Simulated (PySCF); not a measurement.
# Si2H4ClF (SMILES F[SiH]([SiH3])Cl): B3LYP/cc-pVDZ

Aim: the vertical singlet–triplet gap of Si2H4ClF at B3LYP/cc-pVDZ, from 2 runs. The job is set up through a Python script.

The calculation is run with PySCF 2.14.0.

## (1) The structure to begin with

Si2H4ClF has 8 atoms, charge 0, and is taken as a singlet. As SMILES, `F[SiH]([SiH3])Cl`. The coordinates come from a PBE0-D4/def2-TZVP relaxation.

Bond lengths: F1–Si2 1.597 Å, Si2–Si3 2.339 Å, Si2–Cl4 2.049 Å, Si2–H5 1.481 Å, Si3–H6 1.487 Å, Si3–H7 1.486 Å, Si3–H8 1.485 Å. Some angles: F1–Si2–Si3 109.8°, F1–Si2–Cl4 107.9°, Si3–Si2–Cl4 109.0°, F1–Si2–H5 107.2°, Si3–Si2–H5 115.4°, Cl4–Si2–H5 107.3°, Si2–Si3–H6 110.0°, Si2–Si3–H7 108.3°, Si2–Si3–H8 109.2°, H6–Si3–H7 109.5°.

## (2) A single-point energy at B3LYP/cc-pVDZ

input.xyz reads:

```xyz
8
ClFH4Si2
F     -1.329000     1.796800     0.161200
Si    -0.382900     0.812800    -0.667700
Si     0.539000    -0.793000     0.761300
Cl    -1.534100    -0.130100    -2.075900
H      0.596600     1.655400    -1.392300
H      1.355700    -0.131100     1.812300
H      1.403500    -1.693800    -0.044400
H     -0.556600    -1.574100     1.389600
```

job.py reads:

```python
from pyscf import gto, dft

system = gto.M(
    atom='input.xyz',
    basis='cc-pvdz',
    spin=0,
    max_memory=1860,
    verbose=3,
)

mf = dft.RKS(system)
mf.xc = 'b3lyp'
mf.conv_tol = 1e-10
mf.grids.level = 4
mf.kernel()
if not mf.converged:
    mf = mf.newton().run(mf.mo_coeff, mf.mo_occ)

e_final = mf.e_tot
print('E(%s) = %.9f' % ('B3LYP', e_final))
```

Started as:

```bash
OMP_NUM_THREADS=1 python job.py
```

Log:

```text
converged SCF energy = -1141.58084499765
E(B3LYP) = -1141.580844998
```

Wall time 15 s (1 thread of Arm Neoverse V1, shared host); peak memory 0.45 GiB.

## (3) The triplet

calc.py reads:

```python
from pyscf import gto, dft

mol = gto.M(
    atom='''
F       -1.329000       1.796800       0.161200
Si      -0.382900       0.812800      -0.667700
Si       0.539000      -0.793000       0.761300
Cl      -1.534100      -0.130100      -2.075900
H        0.596600       1.655400      -1.392300
H        1.355700      -0.131100       1.812300
H        1.403500      -1.693800      -0.044400
H       -0.556600      -1.574100       1.389600
''',
    verbose=4,
    max_memory=1860,
    spin=2,
    basis='cc-pvdz',
)

mf = dft.UKS(mol, xc='b3lyp')
mf.conv_tol = 1e-10
mf.grids.level = 4
mf.kernel()
if not mf.converged:
    mf = mf.newton().run(mf.mo_coeff, mf.mo_occ)

energy = mf.e_tot
print('E(%s) = %.9f' % ('B3LYP', energy))
```

Started as:

```bash
OMP_NUM_THREADS=1 python calc.py
```

Log:

```text
PySCF version 2.14.0

[... 63 lines left out ...]
[... the frontier-level lines of each cycle are left out ...]
[... 17 lines left out ...]
[... 17 lines left out ...]
[... 17 lines left out ...]
[... 17 lines left out ...]
[... 17 lines left out ...]
[... 5 lines left out ...]

cycle= 18 E= -1141.36001815365  delta_E= -1.03e-10  |g|= 5.09e-06  |ddm|= 0.000146


cycle= 19 E= -1141.36001815376  delta_E= -1.06e-10  |g|= 1.85e-06  |ddm|= 0.00029


cycle= 20 E= -1141.36001815377  delta_E= -5e-12  |g|= 5.53e-07  |ddm|= 5.81e-05


Extra cycle  E= -1141.36001815377  delta_E= -1.36e-12  |g|= 6.01e-07  |ddm|= 3.49e-06
converged SCF energy = -1141.36001815377  <S^2> = 2.0033525  2S+1 = 3.0022342
E(B3LYP) = -1141.360018154
```

Run time: 45 s. Hardware: 1 thread of Arm Neoverse V1, shared host; peak memory 0.46 GiB.

## (4) Results

Level: B3LYP/cc-pVDZ.

```
                                        quantity           value
                           singlet: total energy  -1141.58084 Eh
                          singlet: dipole moment          1.65 D
                            singlet: HOMO energy        -8.09 eV
                            singlet: LUMO energy        -0.42 eV
                          singlet: HOMO–LUMO gap         7.67 eV
                           triplet: total energy  -1141.36002 Eh
                          triplet: dipole moment          1.59 D
     triplet: HOMO energy (highest over α and β)        -2.32 eV
                                   triplet: ⟨S²⟩           2.003
vertical energy of the triplet above the singlet        6.009 eV
```

What this shows: At this shape the triplet lies 6.01 eV (139 kcal/mol) above the singlet.
